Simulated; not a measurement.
# Hf2S: one candidate structure, part 2 of 2

Aim: relax Hf2S from this start, 3R molybdenite type (R3m, No. 160), and see where it ends.

DFT PBE, scalar-relativistic, plane waves, PAW. The steps go on from the part before.

### 4 Relaxing cell and atoms

Contents of input.yaml:

```yaml
crystal:
  lattice:
    - [1.6670924715, 0.9624962872, 6.0496582464]
    - [-1.6670924715, 0.9624962872, 6.0496582464]
    - [0.0, -1.9249925744, 6.0496582464]
  atoms:
    - { symbol: Hf, position: [0.2345856455, 0.2345856455, 0.2345856455] }
    - { symbol: Hf, position: [0.4326437381, 0.4326437381, 0.4326437381] }
    - { symbol: S, position: [0.9994706164, 0.9994706164, 0.9994706164] }
basis:
  ecutwfc: 420
kpoints:
  mp_grid: { grid: [18, 18, 18] }
hamiltonian:
  xc: pbe
scf:
  occupations: { method: gaussian, width: 0.1 }
output:
  forces: true
  stress: true
  eigenvalues: true
relax:
  adjacent_minimum: "off"
  f_tol: 0.01
  max_steps: 80
  cell: { stress_tol: 0.05 }
```

Started as:

```
dft run input.yaml --threads 1 --pin off --max-ram 2560MiB --backend cpu --events-out ev --progress --plain --runs-dir out
```

The program printed:

```text
Warning: RAYON_NUM_THREADS=1 ignored (pool sized by the plan → 1); use --threads N
basis.fft_grid_basis auto: the FFT boxes are laid along the combinations [[1, 0, -1], [0, 1, -1], [0, 0, 1]] of the cell's own vectors, 3.334, 3.334 and 6.349 Å long. The dense box has 24×24×45 points. Along the cell's own vectors, as sized, it would have 45×45×45, 3.52 times as many. Of the 6 symmetry operations that the crystal satisfies within crystal.symmetry.tolerance (time reversal apart; of a slab, those that keep its plane) the dense box along the cell's own vectors carries 6, and the one as laid loses 4 of those. basis.fft_grid_basis: typed keeps the cell's own vectors: state it where this run's energies or levels are differenced outside the engine with another run's, or held beside a run that keeps those vectors.
Engine: dft, x86_64-unknown-linux-gnu
Pseudopotentials: kind: paw
Pseudopotential: Hf, paw, valence charge 26, recommended cutoff 420 eV (normal), Hf.paw
Pseudopotential: S, paw, valence charge 6, recommended cutoff 420 eV (normal), S.paw
Functional definition: PBE
  parameter kappa = 0.804
  parameter beta = 0.06672455060314922
  exchange = pbe_x(kappa = kappa, mu = beta*pi^2/3)
  correlation = pbe_c(beta = beta)
Crystal: 3 atoms, lattice volume = 58.243 Å³
Basis set: ecut = 420 eV, 1173 PW (Γ), FFT grids on a1−a3, a2−a3, a3, exchange–correlation on 48×48×90 points (8 copies of the dense FFT grid, shifted against one another)
Bands: 35, of which v1, the nominal top of the filled ones, is band 29 counted from 1 (28 counted from 0)
Symmetry: 6 space group operations
Space group: R3m (ITA 160), of the structure as read, at distance tolerance 3.9e-5 Å
k-points: 580 of 5832 (time reversal used)
Non-local potential: Hf, projectors of the file, l = 0: 3, l = 1: 2, l = 2: 2, l = 3: 3
Non-local potential: S, projectors of the file, l = 0: 2, l = 1: 2, l = 2: 2
PAW form: soft (Blöchl's): semilocal exchange-correlation on the pseudo side does not see the compensation charge
PAW one-centre angular grid: Hf, 590 points (default); XC on 64 Gauss nodes
PAW one-centre angular grid: S, 110 points (default); XC on 64 Gauss nodes
Initial density: superposition of atomic densities (neutral atoms: chi_scale 0, normalization atom), corrected by the library's trained network
Initial wavefunctions: pseudopotential atomic-orbital guess
Functional: x = pbe(κ = 0.804, μ = 0.2195149727645171), c = pbe(β = 0.06672455060314922)
SCF iter   1: F=—  HF=-32347.717373 eV  |F-HF|=—  |Δ(HF+E_count)|=         —  Δρ=4.71e-3  dr2=1.15e-2  ethr=1.77e-3  ⟨swp⟩=5.0  Hψ=71379  notcnv=0
preconditioner: auto → Kerker (q_TF=auto, 2.726 Å⁻¹)  [metal: Δε(μ)=0.002 eV  Ē_g=17.068 eV  σ=0.100 eV  W_gap=0.01  n_scr=22 (ndim 8)  ℏωp=35.8 eV  f_vac=0.000  D(μ)=2.92/eV (n_scr^D=28)]
SCF iter   2: F=—  HF=-32347.716527 eV  |F-HF|=—  |Δ(HF+E_count)|=   8.46e-4  Δρ=2.93e-3  dr2=4.99e-3  ethr=1.98e-5  ⟨swp⟩=2.0  Hψ=26468  notcnv=0
SCF iter   3: F=—  HF=-32347.716115 eV  |F-HF|=—  |Δ(HF+E_count)|=   4.12e-4  Δρ=5.59e-4  dr2=3.00e-4  ethr=8.60e-6  ⟨swp⟩=2.0  Hψ=31796  notcnv=0
SCF iter   4: F=—  HF=-32347.716064 eV  |F-HF|=—  |Δ(HF+E_count)|=   5.12e-5  Δρ=3.36e-4  dr2=1.16e-4  ethr=5.17e-7  ⟨swp⟩=2.0  Hψ=35922  notcnv=0
SCF iter   5: F=—  HF=-32347.716011 eV  |F-HF|=—  |Δ(HF+E_count)|=   5.26e-5  Δρ=1.37e-4  dr2=1.60e-5  ethr=2.01e-7  ⟨swp⟩=2.0  Hψ=31707  notcnv=0
SCF iter   6: F=—  HF=-32347.716029 eV  |F-HF|=—  |Δ(HF+E_count)|=   1.81e-5  Δρ=3.87e-5  dr2=1.70e-6  ethr=2.75e-8  ⟨swp⟩=2.9  Hψ=36305  notcnv=0
SCF iter   7: F=—  HF=-32347.716029 eV  |F-HF|=—  |Δ(HF+E_count)|=   2.35e-7  Δρ=1.83e-5  dr2=3.01e-7  ethr=2.94e-9  ⟨swp⟩=2.1  Hψ=32611  notcnv=0
SCF iter   8: F=-32347.716029 eV  HF=-32347.716029 eV  |F-HF|=6.24e-8  |Δ(HF+E_count)|=   2.92e-7  Δρ=8.06e-6  dr2=8.27e-8  ethr=1.72e-10  ⟨swp⟩=8.4  Hψ=92816  notcnv=0
SCF 1 converged in 8 iterations: F = -32347.716029 eV  dr2 = 8.27e-8
relax step   1: F+E_penalty+E_count = -32347.71602908 eV  Δ(F+E_penalty+E_count) = +0.000e0 eV  max|allowed force component| = 1.140e-1 eV/Å  Δτ_max = 0.0000 Å  P = -0.015 GPa  Ω = 58.243 Å³  (8 SCF iters, dr2 threshold 1.00e-7 eV, accepted)
Crystal: 3 atoms, lattice volume = 57.230 Å³
Basis set: ecut = 420 eV, 1123 PW (Γ), FFT grids on a1−a3, a2−a3, a3, exchange–correlation on 48×48×90 points (8 copies of the dense FFT grid, shifted against one another)
Initial density: handed on by an earlier stage of this run
Initial wavefunctions: those handed on with the density
iter 1 solved again at ethr=2.02e-4 eV; its pass at ethr=3.10e-3 eV (dr2=1.17e-1 eV) is discarded
SCF iter   1: F=—  HF=-32347.699894 eV  |F-HF|=—  |Δ(HF+E_count)|=         —  Δρ=7.41e-3  dr2=1.19e-1  ethr=2.02e-4  ⟨swp⟩=1.0  Hψ=104423  notcnv=0
preconditioner: auto → Kerker (q_TF=auto, 2.734 Å⁻¹)  [metal: Δε(μ)=0.005 eV  Ē_g=17.056 eV  σ=0.100 eV  W_gap=0.03  n_scr=22 (ndim 8)  ℏωp=36.1 eV  f_vac=0.000  D(μ)=2.19/eV (n_scr^D=22)]
SCF iter   2: F=—  HF=-32347.686466 eV  |F-HF|=—  |Δ(HF+E_count)|=   1.34e-2  Δρ=4.61e-3  dr2=5.56e-2  ethr=2.02e-4  ⟨swp⟩=1.0  Hψ=20303  notcnv=0
SCF iter   3: F=—  HF=-32347.674804 eV  |F-HF|=—  |Δ(HF+E_count)|=   1.17e-2  Δρ=1.17e-3  dr2=2.33e-3  ethr=9.59e-5  ⟨swp⟩=2.0  Hψ=26386  notcnv=0
SCF iter   4: F=—  HF=-32347.674140 eV  |F-HF|=—  |Δ(HF+E_count)|=   6.65e-4  Δρ=7.71e-4  dr2=8.81e-4  ethr=4.02e-6  ⟨swp⟩=2.0  Hψ=36511  notcnv=0
SCF iter   5: F=—  HF=-32347.673737 eV  |F-HF|=—  |Δ(HF+E_count)|=   4.03e-4  Δρ=3.84e-4  dr2=1.34e-4  ethr=1.52e-6  ⟨swp⟩=2.0  Hψ=31920  notcnv=0
SCF iter   6: F=—  HF=-32347.673690 eV  |F-HF|=—  |Δ(HF+E_count)|=   4.70e-5  Δρ=1.56e-4  dr2=1.56e-5  ethr=2.31e-7  ⟨swp⟩=2.0  Hψ=37138  notcnv=0
SCF iter   7: F=—  HF=-32347.673682 eV  |F-HF|=—  |Δ(HF+E_count)|=   7.55e-6  Δρ=8.07e-5  dr2=5.28e-6  ethr=2.68e-8  ⟨swp⟩=2.0  Hψ=37122  notcnv=0
SCF iter   8: F=—  HF=-32347.673678 eV  |F-HF|=—  |Δ(HF+E_count)|=   4.33e-6  Δρ=2.74e-5  dr2=3.78e-7  ethr=9.10e-9  ⟨swp⟩=2.0  Hψ=36542  notcnv=0
SCF iter   9: F=-32347.673678 eV  HF=-32347.673678 eV  |F-HF|=3.02e-8  |Δ(HF+E_count)|=   1.59e-7  Δρ=7.76e-6  dr2=4.28e-8  ethr=5.17e-10  ⟨swp⟩=6.6  Hψ=97560  notcnv=0
SCF 2 converged in 9 iterations: F = -32347.673678 eV  dr2 = 4.28e-8
relax step   2: F+E_penalty+E_count = -32347.67367798 eV  Δ(F+E_penalty+E_count) = +4.235e-2 eV  max|allowed force component| = 6.820e-1 eV/Å  Δτ_max = 0.0482 Å  P = +3.088 GPa  Ω = 57.230 Å³  energy of the carried Pulay correction = +2.379e-4 eV  (9 SCF iters, dr2 threshold 3.00e-7 eV, rejected (line search))
Crystal: 3 atoms, lattice volume = 58.450 Å³
Basis set: ecut = 420 eV, 1179 PW (Γ), FFT grids on a1−a3, a2−a3, a3, exchange–correlation on 48×48×90 points (8 copies of the dense FFT grid, shifted against one another)
iter 1 solved again at ethr=1.93e-4 eV; its pass at ethr=3.10e-3 eV (dr2=1.12e-1 eV) is discarded
SCF iter   1: F=—  HF=-32347.740311 eV  |F-HF|=—  |Δ(HF+E_count)|=         —  Δρ=6.63e-3  dr2=1.11e-1  ethr=1.93e-4  ⟨swp⟩=1.0  Hψ=101420  notcnv=0
preconditioner: auto → Kerker (q_TF=auto, 2.725 Å⁻¹)  [metal: Δε(μ)=0.001 eV  Ē_g=17.054 eV  σ=0.100 eV  W_gap=0.01  n_scr=22 (ndim 8)  ℏωp=35.7 eV  f_vac=0.000  D(μ)=2.79/eV (n_scr^D=28)]
SCF iter   2: F=—  HF=-32347.728461 eV  |F-HF|=—  |Δ(HF+E_count)|=   1.18e-2  Δρ=4.14e-3  dr2=5.19e-2  ethr=1.92e-4  ⟨swp⟩=1.0  Hψ=20301  notcnv=0
SCF iter   3: F=—  HF=-32347.718022 eV  |F-HF|=—  |Δ(HF+E_count)|=   1.04e-2  Δρ=9.52e-4  dr2=1.64e-3  ethr=8.94e-5  ⟨swp⟩=2.0  Hψ=26483  notcnv=0
SCF iter   4: F=—  HF=-32347.717878 eV  |F-HF|=—  |Δ(HF+E_count)|=   1.44e-4  Δρ=8.04e-4  dr2=5.53e-4  ethr=2.82e-6  ⟨swp⟩=2.0  Hψ=37295  notcnv=0
SCF iter   5: F=—  HF=-32347.717451 eV  |F-HF|=—  |Δ(HF+E_count)|=   4.27e-4  Δρ=3.01e-4  dr2=7.05e-5  ethr=9.53e-7  ⟨swp⟩=2.0  Hψ=33728  notcnv=0
SCF iter   6: F=—  HF=-32347.717456 eV  |F-HF|=—  |Δ(HF+E_count)|=   4.92e-6  Δρ=1.09e-4  dr2=8.33e-6  ethr=1.22e-7  ⟨swp⟩=2.0  Hψ=37129  notcnv=0
SCF iter   7: F=—  HF=-32347.717459 eV  |F-HF|=—  |Δ(HF+E_count)|=   2.42e-6  Δρ=4.47e-5  dr2=1.99e-6  ethr=1.44e-8  ⟨swp⟩=2.0  Hψ=34203  notcnv=0
SCF iter   8: F=—  HF=-32347.717451 eV  |F-HF|=—  |Δ(HF+E_count)|=   7.50e-6  Δρ=2.69e-5  dr2=6.22e-7  ethr=3.43e-9  ⟨swp⟩=2.1  Hψ=36662  notcnv=0
SCF iter   9: F=—  HF=-32347.717451 eV  |F-HF|=—  |Δ(HF+E_count)|=   2.93e-7  Δρ=7.93e-6  dr2=4.82e-8  ethr=1.07e-9  ⟨swp⟩=2.0  Hψ=36361  notcnv=0
SCF iter  10: F=—  HF=-32347.717451 eV  |F-HF|=—  |Δ(HF+E_count)|=   7.61e-9  Δρ=2.24e-6  dr2=3.08e-9  ethr=8.30e-11  ⟨swp⟩=2.0  Hψ=37149  notcnv=0
SCF iter  11: F=—  HF=-32347.717451 eV  |F-HF|=—  |Δ(HF+E_count)|=  7.64e-11  Δρ=5.54e-7  dr2=2.34e-10  ethr=5.31e-12  ⟨swp⟩=2.0  Hψ=36517  notcnv=0
SCF iter  12: F=—  HF=-32347.717451 eV  |F-HF|=—  |Δ(HF+E_count)|=  1.09e-11  Δρ=1.85e-7  dr2=2.13e-11  ethr=1.00e-12  ⟨swp⟩=4.4  Hψ=109898  notcnv=0
SCF iter  13: F=-32347.717451 eV  HF=-32347.717451 eV  |F-HF|=7.28e-12  |Δ(HF+E_count)|=  1.09e-11  Δρ=5.64e-8  dr2=1.72e-12  ethr=1.00e-12  ⟨swp⟩=5.2  Hψ=90301  notcnv=0
SCF 3 converged in 13 iterations: F = -32347.717451 eV  dr2 = 1.72e-12
relax step   3: F+E_penalty+E_count = -32347.71745105 eV  Δ(F+E_penalty+E_count) = -1.422e-3 eV  max|allowed force component| = 1.671e-2 eV/Å  Δτ_max = 0.0076 Å  P = -0.348 GPa  Ω = 58.450 Å³  energy of the carried Pulay correction = -4.815e-5 eV  (13 SCF iters, accepted)
[... 10 lines left out ...]
relax step   4: F+E_penalty+E_count = -32347.71747666 eV  Δ(F+E_penalty+E_count) = -2.561e-5 eV  max|allowed force component| = 1.544e-2 eV/Å  Δτ_max = 0.0001 Å  P = +0.369 GPa  Ω = 58.132 Å³  energy of the carried Pulay correction = +2.568e-5 eV  (6 SCF iters, dr2 threshold 3.00e-7 eV, rejected (line search))
[... 14 lines left out ...]
relax step   5: F+E_penalty+E_count = -32347.71769908 eV  Δ(F+E_penalty+E_count) = -2.480e-4 eV  max|allowed force component| = 5.990e-3 eV/Å  Δτ_max = 0.0011 Å  P = -0.036 GPa  Ω = 58.303 Å³  energy of the carried Pulay correction = -1.415e-5 eV  (10 SCF iters, accepted)
[... 9 lines left out ...]
relax step   6: F+E_penalty+E_count = -32347.71771681 eV  Δ(F+E_penalty+E_count) = -1.773e-5 eV  max|allowed force component| = 4.873e-4 eV/Å  Δτ_max = 0.0006 Å  P = -0.001 GPa  Ω = 58.283 Å³  energy of the carried Pulay correction = -9.334e-6 eV  (5 SCF iters, dr2 threshold 9.92e-9 eV, accepted)
Initial wavefunctions: pseudopotential atomic-orbital guess (no wavefunctions were taken with the density)
iter 1 solved again at ethr=6.43e-8 eV; its pass at ethr=3.10e-3 eV (dr2=3.73e-5 eV) is discarded
SCF iter   1: F=—  HF=-32347.717713 eV  |F-HF|=—  |Δ(HF+E_count)|=         —  Δρ=4.78e-6  dr2=6.52e-9  ethr=6.43e-8  ⟨swp⟩=3.3  Hψ=127238  notcnv=0
eigensolver tolerance schedule: the retry pair's looser diagonalisation over-reported the residual by 5715.70 of it (diagonalisation noise at 0.13 of the residual, at the tolerance the schedule requests for it); recorded, not acted on — ethr = c·dr2/N_el stays at c = 1.0e-1
SCF iter   2: F=—  HF=-32347.717726 eV  |F-HF|=—  |Δ(HF+E_count)|=   1.33e-5  Δρ=2.92e-6  dr2=3.25e-9  ethr=1.12e-11  ⟨swp⟩=3.0  Hψ=46649  notcnv=0
SCF iter   3: F=—  HF=-32347.717726 eV  |F-HF|=—  |Δ(HF+E_count)|=   1.60e-9  Δρ=7.31e-7  dr2=3.90e-10  ethr=5.60e-12  ⟨swp⟩=2.9  Hψ=36994  notcnv=0
SCF iter   4: F=—  HF=-32347.717726 eV  |F-HF|=—  |Δ(HF+E_count)|=  4.37e-11  Δρ=4.50e-7  dr2=1.59e-10  ethr=1.00e-12  ⟨swp⟩=2.0  Hψ=34843  notcnv=0
SCF iter   5: F=—  HF=-32347.717726 eV  |F-HF|=—  |Δ(HF+E_count)|=  2.55e-11  Δρ=1.66e-7  dr2=4.82e-11  ethr=1.00e-12  ⟨swp⟩=2.0  Hψ=24791  notcnv=0
SCF iter   6: F=-32347.717726 eV  HF=-32347.717726 eV  |F-HF|=3.64e-12  |Δ(HF+E_count)|=  1.46e-11  Δρ=7.04e-8  dr2=8.14e-12  ethr=1.00e-12  ⟨swp⟩=5.6  Hψ=92900  notcnv=0
SCF 7 converged in 6 iterations: F = -32347.717726 eV  dr2 = 8.14e-12
relax step   7: F+E_penalty+E_count = -32347.71772599 eV  Δ(F+E_penalty+E_count) = -9.183e-6 eV  max|allowed force component| = 5.069e-4 eV/Å  Δτ_max = 0.0000 Å  P = -0.001 GPa  Ω = 58.283 Å³  stress off target by 2.80e-3 GPa  SCF on the basis re-selected at this cell (its energy is not comparable with the rows above)  (6 SCF iters)
basis re-selected at this cell: Δ(F+E_penalty+E_count) = -9.183e-6 eV, ΔP = -0.000 GPa vs the last step (what re-selecting the basis moved, of the pressure what is left beyond the Pulay correction that the steps carried, after the strain that the cell walked since its last selection, with what the two solves' SCF thresholds leave and, on support functions, any second-order correction that the steps lacked; it is no measure of the basis error at this ecutwfc). This SCF's stress stands 2.80e-3 GPa from its target on what of the cell is left free (relax.cell.stress_tol is 5.00e-2 GPa) and its largest allowed force component is 5.07e-4 eV/Å (relax.f_tol is 1.00e-2 eV/Å): within both
SCF converged after 6 iterations
Free energy (F): -32347.717726 eV
Harris-Foulkes:  -32347.717726 eV  (|F-HF|=3.64e-12)
Internal energy: -32347.703565 eV  (E = F + TS)
E sigma→0 (E₀):  -32347.710646 eV
Entropy (-TS):   -0.014161 eV (-4.720 meV/atom)
Fermi energy:    18.316294 eV
--- Per-component energies (eV) ---
  E_band       = 29.218989
  E_kinetic    = 955.464182
  E_local      = -11170.289039  (includes V_loc(G=0)·N_el)
  E_nonlocal   = -2460.986516
  E_hartree    = 5241.757603
  E_xc         = -698.141743
  E_vxc        = -621.252713  (∫ρ·V_xc dr)
  E_paw        = -14454.577012  (= ΣΔE_a)
  E_vpaw       = 2842.767925  (= ΣTr[D̂ρ^β])
  E_aug_tail   = -0.000001  (compensation charges beyond the density's cutoff)
  E_ewald      = -9760.931039
  E_smearing   = -0.014161  (= −TS)
  E_closure    = -0.000000  (closes the sum)
  Σ components = -32347.717726   (vs F -32347.717726, Δ=0.00e0)
--- Forces (eV/Å), atoms counted from 1 ---
  atom   1  Hf     0.00000000    -0.00000000    -0.00014539
  atom   2  Hf     0.00000000     0.00000000     0.00050695
  atom   3  S      0.00000000     0.00000000    -0.00036150
  max |Σ_I F_I| component: 7.00e-8 eV/Å
--- Stress (GPa, compression-positive) ---
       -0.002800       0.000000      -0.000000
        0.000000      -0.002800      -0.000000
       -0.000000      -0.000000       0.002504
  P = ⅓ Tr σ = -0.0010 GPa (-0.010 kbar)
--- Band table (eV; the first three rows and the last of 580) ---
  k-point 0: bands = ["-43.9544", "-43.8989", "-12.9431", "-12.4392", "-12.4392", "-12.4257", "-12.3611", "-12.3611", "2.9538", "6.0796", "6.0837", "6.0837", "6.0882", "6.0959", "6.0959", "6.1135", "6.1282", "6.1282", "6.1333", "6.1445", "6.1445", "6.1487", "6.1693", "11.3255", "13.5288", "15.2982", "15.2982", "17.9825", "18.3351", "18.7623", "18.7623", "19.8569", "19.8569", "21.0024", "21.0024"]
  k-point 1: bands = ["-43.9536", "-43.8985", "-12.9384", "-12.4676", "-12.4428", "-12.4105", "-12.3724", "-12.3630", "2.9864", "6.0805", "6.0838", "6.0841", "6.0888", "6.0958", "6.0962", "6.1143", "6.1278", "6.1282", "6.1338", "6.1441", "6.1442", "6.1477", "6.1680", "11.3676", "13.5574", "15.1421", "15.2683", "17.8641", "18.3884", "18.8040", "18.8355", "19.7715", "19.8750", "21.0190", "21.0623"]
  k-point 2: bands = ["-43.9513", "-43.8973", "-12.9250", "-12.5152", "-12.4530", "-12.4108", "-12.3948", "-12.3685", "3.0811", "6.0820", "6.0850", "6.0853", "6.0909", "6.0955", "6.0969", "6.1167", "6.1269", "6.1283", "6.1354", "6.1428", "6.1429", "6.1457", "6.1646", "11.4879", "13.5744", "14.8333", "15.1834", "17.6274", "18.3928", "18.7544", "19.0453", "19.7556", "19.9337", "21.0599", "21.2459"]
  k-point 579: bands = ["-43.9530", "-43.9004", "-12.8502", "-12.5270", "-12.4457", "-12.4457", "-12.3544", "-12.3544", "3.0625", "6.0801", "6.0811", "6.0811", "6.0938", "6.0969", "6.0969", "6.1051", "6.1263", "6.1263", "6.1360", "6.1487", "6.1487", "6.1487", "6.1693", "10.4171", "15.1303", "15.2207", "15.2207", "16.4982", "18.8684", "18.8684", "19.7773", "19.7773", "20.3264", "21.3482", "21.3482"]
--- Relaxed structure (6 steps of the walk, 4 accepted, 1 SCFs on fresh bases) ---
  F+E_penalty+E_count = -32347.71772599 eV   max|allowed force component| = 5.069e-4 eV/Å   (the final SCF, on the basis selected at the relaxed cell)
  cell:  # Å, volume = 58.2827 Å³
    - [1.6706386784871632, 0.964543690743165, 6.028150580140724]
    - [-1.6706386784871632, 0.964543690743165, 6.028150580140724]
    - [-1.9674631960928605e-33, -1.92908738148633, 6.028150580140724]
  atoms:
    - { symbol: Hf, position: [0.23413492872808436, 0.23413492872808436, 0.23413492872808436] }
    - { symbol: Hf, position: [0.43315323414240764, 0.43315323414240764, 0.43315323414240764] }
    - { symbol: S, position: [0.9994118371295084, 0.9994118371295084, 0.9994118371295084] }
```

Wall time 11 min (1 thread of Intel Xeon Platinum 8488C (Sapphire Rapids), shared host); peak memory 1.1 GiB.

Step by step:

```csv
step,E - E(step 1) (eV/cell),largest force component (eV/Å),pressure (GPa),volume (Å³)
1,0.0000,0.1140,-0.01,58.24
2,0.0424,0.6820,3.09,57.23
3,-0.0014,0.0167,-0.35,58.45
4,-0.0014,0.0154,0.37,58.13
5,-0.0017,0.0060,-0.04,58.30
6,-0.0017,0.0005,0.00,58.28
7,-0.0017,0.0005,0.00,58.28
```

Step 1 is the start. Step 7 repeats the geometry before it on a plane-wave basis chosen anew for that cell, so its energy need not be comparable with the rows above. Steps 2, 4 were tried and not accepted.

Lengths and angles in the start's conventional setting:

|  | before | after | change |
| --- | --- | --- | --- |
| a (Å) | 3.334 | 3.341 | +0.2 % |
| b (Å) | 3.334 | 3.341 | +0.2 % |
| c (Å) | 18.149 | 18.084 | -0.4 % |
| volume (Å³/atom) | 19.41 | 19.43 | +0.1 % |
| shortest distance (Å) | 2.624 | 2.627 | +0.1 % |
| space group (0.01 Å) | R3m | R3m | same |

Forces and stress were held to the start's 6 operations: a distortion of lower symmetry was not tested.

### 5 Variant: mp_grid.grid [9, 9, 9], mp_grid.shift [0.5, 0.5, 0.5], occupations.method methfessel_paxton, occupations.width 0.01

Contents of input.yaml:

```yaml
crystal:
  lattice:
    - [1.6706386785, 0.9645436907, 6.0281505801]
    - [-1.6706386785, 0.9645436907, 6.0281505801]
    - [0.0, -1.9290873815, 6.0281505801]
  atoms:
    - { symbol: Hf, position: [0.2341349287, 0.2341349287, 0.2341349287] }
    - { symbol: Hf, position: [0.4331532341, 0.4331532341, 0.4331532341] }
    - { symbol: S, position: [0.9994118371, 0.9994118371, 0.9994118371] }
basis:
  ecutwfc: 420
kpoints:
  mp_grid: { grid: [9, 9, 9], shift: [0.5, 0.5, 0.5] }
hamiltonian:
  xc: pbe
scf:
  occupations: { method: methfessel_paxton, width: 0.01 }
output:
  forces: true
  eigenvalues: true
  stress: true
```

Started as:

```
dft run input.yaml --threads 1 --pin off --max-ram 2560MiB --backend cpu --events-out ev --progress --plain --runs-dir out
```

The program printed (excerpt; [...] marks lines left out):

```text
Warning: RAYON_NUM_THREADS=1 ignored (pool sized by the plan → 1); use --threads N
[...]
[... 4 set-up lines as earlier in the session ...]
[...]
Crystal: 3 atoms, lattice volume = 58.283 Å³
Basis set: ecut = 420 eV, 1173 PW (Γ), FFT grids on a1−a3, a2−a3, a3, exchange–correlation on 48×48×90 points (8 copies of the dense FFT grid, shifted against one another)
Bands: 35, of which v1, the nominal top of the filled ones, is band 29 counted from 1 (28 counted from 0)
[... 2 set-up lines as earlier in the session ...]
k-points: 85 of 729 (time reversal used)
[...]
SCF converged after 7 iterations
Stability not checked: this state was not tested for a lower state beside it, because cold or Methfessel-Paxton smearing, or corrected tetrahedra, fill the levels in a way that the test cannot read (fill_not_monotonic; see scf.lower_state_search)
Free energy (F): -32347.710448 eV
[...]
E sigma→0 (E₀):  -32347.710447 eV
Entropy (-TS):   -0.000003 eV (-0.001 meV/atom)
Fermi energy:    18.318146 eV
[...]
--- Forces (eV/Å), atoms counted from 1 ---
  atom   1  Hf     0.00000000     0.00000000    -0.02126910
  atom   2  Hf     0.00000000    -0.00000000     0.00916437
  atom   3  S     -0.00000000    -0.00000000     0.01213847
[...]
--- Stress (GPa, compression-positive) ---
       -0.025685       0.000000      -0.000000
        0.000000      -0.025685      -0.000000
        0.000000      -0.000000      -0.006702
  P = ⅓ Tr σ = -0.0194 GPa (-0.194 kbar)
--- Band table (eV; the first three rows and the last of 85) ---
[...]
```

It took 10 s on 1 thread of Intel Xeon Platinum 8488C (Sapphire Rapids), shared host; peak memory 0.42 GiB.

```csv
run,ending,energy change,pressure (GPa),gap (eV),force (eV/Å),cycles,time
step 4,converged,0,0.0,0.00,0.00,-,11 min
variant,converged,+0.1 meV/atom (σ→0),0.0,0.00,0.02,7,10 s
```

Changing the k-point mesh and smearing moves the energy by +0.1 meV/atom (σ→0 values), and the largest force goes from 0.00 to 0.02 eV/Å. More than one kind of setting changed, and this run alone doesn't tell their shares apart.

### 6 Results

What follows sums up all 2 parts. Changes of volume or cell count from the first structure of part 1.

Formation energies count from the elements, computed with the same settings in runs not shown here.

| quantity | value |
| --- | --- |
| cell (conventional) | a = 3.341 Å, b = 3.341 Å, c = 18.084 Å, α = 90.00°, β = 90.00°, γ = 120.00° |
| space group | R3m (No. 160) |
| volume | 19.43 Å³/atom |
| gap on the mesh | none (metal) |
| formation energy from the elements | -0.976 eV/atom |

What this shows: The space group stayed R3m, and from the first guess the volume went from 18.63 to 19.43 Å³/atom. With -0.98 eV/atom it lies under the elements, which doesn't yet make it stable against other compounds of them. Spin-orbit coupling is left out for Hf.
